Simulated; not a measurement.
# Ge: a trial structure relaxed

Aim: relax Ge from this start, F type (C2/c, No. 15), and see where it ends.

Computed with an electronic-structure code (DFT PBE, scalar-relativistic, plane waves, PAW, unless a step's input says otherwise).

## 1. The starting structure

It takes space group C2/c (No. 15, monoclinic). The conventional cell has a = 6.504 Å, b = 3.879 Å, c = 8.609 Å, α = 90.00°, β = 102.17°, γ = 90.00°. Ge (site symmetry 1) is surrounded by 1 Ge at 1.76 Å.

As a file:

```
CELL_PARAMETERS angstrom
3.25220 -1.93950 0.00000
3.25220 1.93950 0.00000
-1.81499 0.00000 8.41598
ATOMIC_POSITIONS crystal
Ge 0.96800 0.60200 0.09970
Ge 0.39800 0.03200 0.40030
Ge 0.03200 0.39800 0.90030
Ge 0.60200 0.96800 0.59970
```

## 2. Quick check of gap, pressure and forces

input.yaml reads:

```yaml
crystal:
  lattice:
    - [3.2522027027, -1.9394954299, 0.0]
    - [3.2522027027, 1.9394954299, 0.0]
    - [-1.8149892843, 0.0, 8.4159791968]
  atoms:
    - { symbol: Ge, position: [0.968, 0.602, 0.0997] }
    - { symbol: Ge, position: [0.398, 0.032, 0.4003] }
    - { symbol: Ge, position: [0.032, 0.398, 0.9003] }
    - { symbol: Ge, position: [0.602, 0.968, 0.5997] }
basis:
  ecutwfc: 420
kpoints:
  mp_grid: { grid: [6, 6, 2] }
hamiltonian:
  xc: pbe
scf:
  occupations: { method: gaussian, width: 0.1 }
  lower_state_search: "off"
output:
  forces: true
  stress: true
  eigenvalues: true
```

The log of the run (excerpt; [...] marks lines left out):

```text
Warning: RAYON_NUM_THREADS=1 ignored (pool sized by the plan → 1); use --threads N
[...]
Pseudopotentials: kind: paw
Pseudopotential: Ge, paw, valence charge 14, recommended cutoff 420 eV (normal), Ge.paw
Functional definition: PBE
[...]
Crystal: 4 atoms, lattice volume = 106.170 Å³
Basis set: ecut = 420 eV, 2099 PW (Γ), exchange–correlation on 54×54×120 points (8 copies of the dense FFT grid, shifted against one another)
Bands: 34, of which v1, the nominal top of the filled ones, is band 28 counted from 1 (27 counted from 0)
Symmetry: 4 space group operations
Space group: C2/c (ITA 15), of the structure as read, at distance tolerance 4.7e-5 Å
k-points: 26 of 72
[...]
SCF converged after 8 iterations
Free energy (F): -17166.947711 eV
[...]
E sigma→0 (E₀):  -17166.940058 eV
Entropy (-TS):   -0.015306 eV (-3.826 meV/atom)
Fermi energy:    6.000575 eV
[...]
--- Forces (eV/Å), atoms counted from 1 ---
  atom   1  Ge     1.14349271     6.14705437    20.08060874
  atom   2  Ge    -1.14349271     6.14705437   -20.08060874
  atom   3  Ge    -1.14349271    -6.14705437   -20.08060874
  atom   4  Ge     1.14349271    -6.14705437    20.08060874
[...]
--- Stress (GPa, compression-positive) ---
       -3.730718      -0.000000       6.191858
       -0.000000       4.850755       0.000000
        6.191856       0.000000      90.573237
  P = ⅓ Tr σ = 30.5644 GPa (305.644 kbar)
--- Band table (eV; the first three rows and the last of 26) ---
[...]
```

It took 3.5 s on 1 thread of an x86-64 CPU, shared host; peak memory 0.44 GiB.

Read-out: pressure 30.6 GPa, largest force 21.03 eV/Å, gap on this mesh none (metal). With stress or forces this large, a rough relaxation on a coarse mesh goes ahead of the careful one.

(Part 1 of 3 ends here.)
